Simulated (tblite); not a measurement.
**C3H12GeNSi− (SMILES CCC[N-][SiH2][GeH3]), step by step**

We compute energy and gradient (IPEA1-xTB), then energy and gradient, then energy and forces of C3H12GeNSi−. The setting varied is the starting guess. The job is set up through a Python script.

Program for the calculation: tblite 0.8.0.

6 further runs of the same task are left out: 6 set aside as unsound or not needed.

## 1. Starting point

The species is C3H12GeNSi− (18 atoms), meant as a singlet with charge -1. As SMILES, `CCC[N-][SiH2][GeH3]`. The shape comes from GFN2-xTB, which is rough for such elements, and wasn't checked as a minimum. This is one conformer, not always the lowest.

Some bond lengths: C1–C2 1.520 Å, C2–C3 1.542 Å, C3–N4 1.420 Å, N4–Si5 1.638 Å, Si5–Ge6 2.427 Å, C1–H7 1.088 Å, C1–H8 1.090 Å, C1–H9 1.090 Å, C2–H10 1.097 Å, C2–H11 1.093 Å, C3–H12 1.111 Å, C3–H13 1.106 Å, Si5–H14 1.501 Å, Si5–H15 1.478 Å, Ge6–H16 1.570 Å, Ge6–H17 1.565 Å. Some angles: C1–C2–C3 111.3°, C2–C3–N4 115.3°, C3–N4–Si5 128.0°, N4–Si5–Ge6 119.6°, C1–C2–H10 110.3°, C1–C2–H11 109.0°, C3–C2–H10 109.7°, C3–C2–H11 108.1°, C2–C1–H7 108.7°, C2–C1–H8 111.2°.

## 2. Energy and forces at IPEA1-xTB (run 1)

Contents of script.py:

```python
import json
import numpy as np
from tblite.interface import Calculator

symbols = ["C", "C", "C", "N", "Si", "Ge", "H", "H", "H", "H", "H", "H", "H", "H", "H", "H", "H", "H"]
numbers = np.array([6, 6, 6, 7, 14, 32, 1, 1, 1, 1, 1, 1, 1, 1, 1, 1, 1, 1])
positions = np.array([  # bohr
    [0.975193, -3.107522, -1.613448],
    [2.748588, -0.997171, -0.807102],
    [2.282109, 1.425099, -2.356507],
    [-0.194698, 2.439447, -2.176643],
    [-1.734145, 3.265787, 0.378607],
    [-3.186702, 0.033373, 3.290316],
    [-0.958696, -2.418925, -1.507302],
    [1.162125, -4.749827, -0.384918],
    [1.361208, -3.678050, -3.554405],
    [4.721707, -1.594929, -1.021246],
    [2.415939, -0.561173, 1.184216],
    [3.752146, 2.812706, -1.786245],
    [2.644445, 0.976100, -4.364984],
    [-0.709346, 5.046608, 2.333320],
    [-4.159249, 4.383239, -0.440533],
    [-4.591222, 0.650633, 5.829370],
    [-1.370259, -1.933643, 4.545207],
    [-5.159122, -1.991696, 2.452316],
])

tb = Calculator("IPEA1-xTB", numbers, positions, charge=-1, uhf=0)
tb.set("guess", 0)  # sad
sp = tb.singlepoint()

print(f"total energy: {sp.get('energy') * 627.5095:.8f} kcal/mol")
eps = np.atleast_2d(sp.get("orbital-energies")) * 27.211386
occ = np.atleast_2d(sp.get("orbital-occupations"))
filled = occ.sum(axis=0) if eps.shape[0] == 1 else occ[0]
homo = np.nonzero(filled > 0.5)[0].max()
print(f"HOMO {eps[0, homo]:.4f} eV")
if homo + 1 < eps.shape[1]:
    print(f"LUMO {eps[0, homo + 1]:.4f} eV, gap {eps[0, homo + 1] - eps[0, homo]:.4f} eV")
mu = sp.get("dipole") * 2.541746
print(f"Dipole moment: {np.linalg.norm(mu):.4f} D, components " + " ".join(f"{c:.4f}" for c in mu))
q = sp.get("charges")
g = sp.get("gradient")
print("atom     charge      dE/dx        dE/dy        dE/dz   (Eh/bohr)")
for i, s in enumerate(symbols):
    print(f"{s:<2}{i + 1:<3} {q[i]:9.4f} {g[i, 0]:12.7f} {g[i, 1]:12.7f} {g[i, 2]:12.7f}")
print(f"gradient norm {np.linalg.norm(g):.6f} Eh/bohr")
out = {k: np.asarray(sp.get(k)).tolist() for k in ("energy", "gradient", "charges", "dipole", "orbital-energies", "orbital-occupations")}
out.update(symbols=symbols, positions=(positions * 0.529177210903).tolist())
json.dump(out, open("results.json", "w"))
```

Run with:

```bash
$ python script.py
```

What it wrote:

```text
------------------------------------------------------------
  cycle        total energy    energy error   density error
------------------------------------------------------------
      1     -22.07492577969  -2.2368242E+01   4.9894569E-01
      2     -22.21057617284  -1.3565039E-01   3.0437180E-01
      3     -22.16386279233   4.6713381E-02   2.1094305E-01
      4     -22.34481202740  -1.8094924E-01   3.1481984E-02
      5     -22.34997574517  -5.1637178E-03   1.4749143E-02
      6     -22.35076822246  -7.9247729E-04   7.3840755E-03
      7     -22.35093110835  -1.6288590E-04   1.9561778E-03
      8     -22.35094516545  -1.4057096E-05   8.0777252E-04
      9     -22.35094775296  -2.5875061E-06   3.3948872E-04
     10     -22.35094795414  -2.0118185E-07   1.6170702E-04
     11     -22.35094799738  -4.3244050E-08   9.3839225E-05
     12     -22.35094804689  -4.9506895E-08   2.1255918E-05
     13     -22.35094804853  -1.6428174E-09   1.1980238E-05
------------------------------------------------------------

 total:                                   0.036 sec
total energy: -14025.43223446 kcal/mol
HOMO -7.4739 eV
LUMO -3.0377 eV, gap 4.4362 eV
Dipole moment: 6.9626 D, components 5.7069 -3.8718 -0.9586
atom     charge      dE/dx        dE/dy        dE/dz   (Eh/bohr)
C 1     -0.0450   -0.0053307   -0.0034445    0.0011440
C 2     -0.0233    0.0012558   -0.0032318    0.0073034
C 3      0.0388   -0.0345468    0.0107947    0.0261524
N 4     -0.3501    0.0101596   -0.0045386   -0.0373281
Si5      0.0974    0.0273396   -0.0099259   -0.0126614
Ge6     -0.6494    0.0127949    0.0262970   -0.0236155
H 7      0.0352    0.0093267    0.0009478    0.0006033
H 8      0.0077   -0.0007325    0.0035428   -0.0021672
H 9     -0.0008    0.0004414    0.0007495    0.0013352
H 10    -0.0030    0.0025429   -0.0019301    0.0004144
H 11     0.0346   -0.0013612   -0.0018934   -0.0069481
H 12    -0.0084    0.0077068    0.0044451    0.0037161
H 13    -0.0220   -0.0043424   -0.0003405   -0.0041890
H 14    -0.0640    0.0036414    0.0113670    0.0135141
H 15    -0.0676   -0.0113567    0.0056052   -0.0033445
H 16     0.0037   -0.0129009    0.0005907    0.0240814
H 17     0.0100    0.0122528   -0.0200945    0.0141254
H 18     0.0061   -0.0168906   -0.0189406   -0.0021358
gradient norm 0.094789 Eh/bohr
```

Run time: 0.27 s. Hardware: 1 thread of Intel Xeon at 2.70GHz, shared host.

## 3. Energy and gradient at IPEA1-xTB (run 2)

Contents of calc.py:

```python
import json
import numpy as np
from tblite.interface import Calculator

symbols = ["C", "C", "C", "N", "Si", "Ge", "H", "H", "H", "H", "H", "H", "H", "H", "H", "H", "H", "H"]
numbers = np.array([6, 6, 6, 7, 14, 32, 1, 1, 1, 1, 1, 1, 1, 1, 1, 1, 1, 1])
positions = np.array([  # bohr
    [0.975193, -3.107522, -1.613448],
    [2.748588, -0.997171, -0.807102],
    [2.282109, 1.425099, -2.356507],
    [-0.194698, 2.439447, -2.176643],
    [-1.734145, 3.265787, 0.378607],
    [-3.186702, 0.033373, 3.290316],
    [-0.958696, -2.418925, -1.507302],
    [1.162125, -4.749827, -0.384918],
    [1.361208, -3.678050, -3.554405],
    [4.721707, -1.594929, -1.021246],
    [2.415939, -0.561173, 1.184216],
    [3.752146, 2.812706, -1.786245],
    [2.644445, 0.976100, -4.364984],
    [-0.709346, 5.046608, 2.333320],
    [-4.159249, 4.383239, -0.440533],
    [-4.591222, 0.650633, 5.829370],
    [-1.370259, -1.933643, 4.545207],
    [-5.159122, -1.991696, 2.452316],
])

calc = Calculator("IPEA1-xTB", numbers, positions, charge=-1, uhf=0)
calc.set("guess", 1)  # eeq
wfn = calc.singlepoint()

print(f"Total energy: {wfn.get('energy') * 27.211386:.8f} eV")
eps = np.atleast_2d(wfn.get("orbital-energies")) * 27.211386
occ = np.atleast_2d(wfn.get("orbital-occupations"))
filled = occ.sum(axis=0) if eps.shape[0] == 1 else occ[0]
homo = np.nonzero(filled > 0.5)[0].max()
print("  MO   occupation   energy/eV")
for i in range(max(0, homo - 4), min(eps.shape[1], homo + 5)):
    print(f"{i + 1:4d} {filled[i]:10.4f} {eps[0, i]:12.4f}")
mu = wfn.get("dipole") * 2.541746
print(f"Dipole moment: {np.linalg.norm(mu):.4f} D, components " + " ".join(f"{c:.4f}" for c in mu))
q = wfn.get("charges")
g = wfn.get("gradient")
print("atom     charge      dE/dx        dE/dy        dE/dz   (Eh/bohr)")
for i, s in enumerate(symbols):
    print(f"{s:<2}{i + 1:<3} {q[i]:9.4f} {g[i, 0]:12.7f} {g[i, 1]:12.7f} {g[i, 2]:12.7f}")
print(f"gradient norm {np.linalg.norm(g):.6f} Eh/bohr")
out = {k: np.asarray(wfn.get(k)).tolist() for k in ("energy", "gradient", "charges", "dipole", "orbital-energies", "orbital-occupations")}
out.update(symbols=symbols, positions=(positions * 0.529177210903).tolist())
json.dump(out, open("results.json", "w"))
```

Run with:

```bash
$ python calc.py
```

What it wrote:

```text
------------------------------------------------------------
  cycle        total energy    energy error   density error
------------------------------------------------------------
      1     -21.97042150961  -2.2263738E+01   4.5650515E-01
      2     -22.19311732151  -2.2269581E-01   3.3005485E-01
      3     -22.26321957504  -7.0102254E-02   1.8088059E-01
      4     -22.33336331530  -7.0143740E-02   4.6507739E-02
      5     -22.35077413373  -1.7410818E-02   7.4509178E-03
      6     -22.35086938516  -9.5251428E-05   4.5226679E-03
      7     -22.35093730873  -6.7923577E-05   1.7084606E-03
      8     -22.35094583914  -8.5304064E-06   6.1038144E-04
      9     -22.35094796475  -2.1256145E-06   2.2750883E-04
     10     -22.35094797769  -1.2936471E-08   1.4320246E-04
     11     -22.35094804254  -6.4846766E-08   4.3613774E-05
     12     -22.35094804805  -5.5072924E-09   1.7852511E-05
------------------------------------------------------------

 total:                                   0.032 sec
Total energy: -608.20027480 eV
  MO   occupation   energy/eV
  15     2.0000     -10.1958
  16     2.0000      -9.3604
  17     2.0000      -9.2313
  18     2.0000      -7.5306
  19     2.0000      -7.4739
  20     0.0000      -3.0377
  21     0.0000      -2.7352
  22     0.0000      -2.1534
  23     0.0000      -1.3810
Dipole moment: 6.9626 D, components 5.7069 -3.8717 -0.9587
atom     charge      dE/dx        dE/dy        dE/dz   (Eh/bohr)
C 1     -0.0451   -0.0053304   -0.0034436    0.0011443
C 2     -0.0233    0.0012556   -0.0032329    0.0073037
C 3      0.0389   -0.0345454    0.0107948    0.0261521
N 4     -0.3501    0.0101591   -0.0045383   -0.0373290
Si5      0.0974    0.0273389   -0.0099259   -0.0126601
Ge6     -0.6494    0.0127946    0.0262960   -0.0236149
H 7      0.0352    0.0093262    0.0009479    0.0006033
H 8      0.0078   -0.0007323    0.0035425   -0.0021669
H 9     -0.0008    0.0004415    0.0007493    0.0013347
H 10    -0.0030    0.0025428   -0.0019299    0.0004144
H 11     0.0346   -0.0013611   -0.0018933   -0.0069483
H 12    -0.0084    0.0077064    0.0044450    0.0037160
H 13    -0.0220   -0.0043425   -0.0003404   -0.0041886
H 14    -0.0640    0.0036415    0.0113671    0.0135138
H 15    -0.0676   -0.0113565    0.0056053   -0.0033446
H 16     0.0038   -0.0129006    0.0005908    0.0240808
H 17     0.0100    0.0122525   -0.0200941    0.0141251
H 18     0.0061   -0.0168902   -0.0189401   -0.0021357
gradient norm 0.094787 Eh/bohr
```

Run time: 0.29 s. Hardware: 1 thread of Intel Xeon at 2.70GHz, shared host.

## 4. Energy and forces at IPEA1-xTB (run 3)

Edit calc.py of step 3 so:

```diff
@@ -27,7 +27,7 @@
 
-calc = Calculator("IPEA1-xTB", numbers, positions, charge=-1, uhf=0)
-calc.set("guess", 1)  # eeq
-wfn = calc.singlepoint()
+calculator = Calculator("IPEA1-xTB", numbers, positions, charge=-1, uhf=0)
+calculator.set("guess", 2)  # eeqbc
+wfn = calculator.singlepoint()
 
-print(f"Total energy: {wfn.get('energy') * 27.211386:.8f} eV")
+print(f"Energy: {wfn.get('energy') * 2625.4996:.8f} kJ/mol")
 eps = np.atleast_2d(wfn.get("orbital-energies")) * 27.211386
```

Run with:

```bash
$ python calc.py
```

What it wrote:

```text
------------------------------------------------------------
  cycle        total energy    energy error   density error
------------------------------------------------------------
      1     -22.29150959087  -2.2584826E+01   4.6887404E-01
      2     -22.34099643072  -4.9486840E-02   2.8143717E-01
      3     -22.29948754463   4.1508886E-02   8.4300075E-02
      4     -22.34837535839  -4.8887814E-02   1.7087207E-02
      5     -22.35066904861  -2.2936902E-03   6.9026087E-03
      6     -22.35093912587  -2.7007726E-04   2.5811303E-03
      7     -22.35094308998  -3.9641093E-06   9.9929243E-04
      8     -22.35094777842  -4.6884449E-06   4.2324129E-04
      9     -22.35094797927  -2.0084568E-07   1.3859215E-04
     10     -22.35094803620  -5.6932340E-08   5.9274357E-05
     11     -22.35094804354  -7.3393309E-09   3.8839353E-05
     12     -22.35094804932  -5.7845462E-09   4.8146286E-06
------------------------------------------------------------

 total:                                   0.032 sec
Energy: -58682.40516312 kJ/mol
  MO   occupation   energy/eV
  15     2.0000     -10.1958
  16     2.0000      -9.3604
  17     2.0000      -9.2313
  18     2.0000      -7.5306
  19     2.0000      -7.4739
  20     0.0000      -3.0377
  21     0.0000      -2.7351
  22     0.0000      -2.1534
  23     0.0000      -1.3810
Dipole moment: 6.9627 D, components 5.7069 -3.8719 -0.9586
atom     charge      dE/dx        dE/dy        dE/dz   (Eh/bohr)
C 1     -0.0451   -0.0053306   -0.0034443    0.0011440
C 2     -0.0232    0.0012559   -0.0032320    0.0073035
C 3      0.0388   -0.0345470    0.0107949    0.0261526
N 4     -0.3501    0.0101607   -0.0045393   -0.0373307
Si5      0.0973    0.0273385   -0.0099250   -0.0126593
Ge6     -0.6493    0.0127955    0.0262984   -0.0236168
H 7      0.0352    0.0093264    0.0009479    0.0006034
H 8      0.0078   -0.0007325    0.0035426   -0.0021671
H 9     -0.0008    0.0004414    0.0007494    0.0013350
H 10    -0.0030    0.0025428   -0.0019301    0.0004144
H 11     0.0346   -0.0013612   -0.0018934   -0.0069481
H 12    -0.0084    0.0077068    0.0044453    0.0037162
H 13    -0.0220   -0.0043424   -0.0003406   -0.0041891
H 14    -0.0640    0.0036416    0.0113668    0.0135141
H 15    -0.0676   -0.0113569    0.0056050   -0.0033445
H 16     0.0037   -0.0129012    0.0005907    0.0240819
H 17     0.0100    0.0122531   -0.0200952    0.0141260
H 18     0.0061   -0.0168912   -0.0189413   -0.0021358
gradient norm 0.094791 Eh/bohr
```

Run time: 0.24 s. Hardware: 1 thread of Intel Xeon at 2.70GHz, shared host.

## 5. Summary of results

| quantity | value |
| --- | --- |
| run 1, IPEA1-xTB: total energy | -22.35095 Eh |
| run 1, IPEA1-xTB: HOMO energy | -7.47 eV |
| run 1, IPEA1-xTB: LUMO energy | -3.04 eV |
| run 1, IPEA1-xTB: HOMO–LUMO gap | 4.44 eV |
| run 1, IPEA1-xTB: largest force on an atom | 2.296 eV/Å |

What this shows: Mulliken charges (run 1, IPEA1-xTB) run from -0.65 on Ge6 to +0.10 on Si5. The largest force (run 3, IPEA1-xTB) is 2.30 eV/Å: the shape isn't a stationary point for this species at this level. The largest force (run 2, IPEA1-xTB) is 2.30 eV/Å: the shape isn't a stationary point for this species at this level. The largest force (run 1, IPEA1-xTB) is 2.30 eV/Å: the shape isn't a stationary point for this species at this level. Mulliken charges (run 3, IPEA1-xTB) run from -0.65 on Ge6 to +0.10 on Si5.
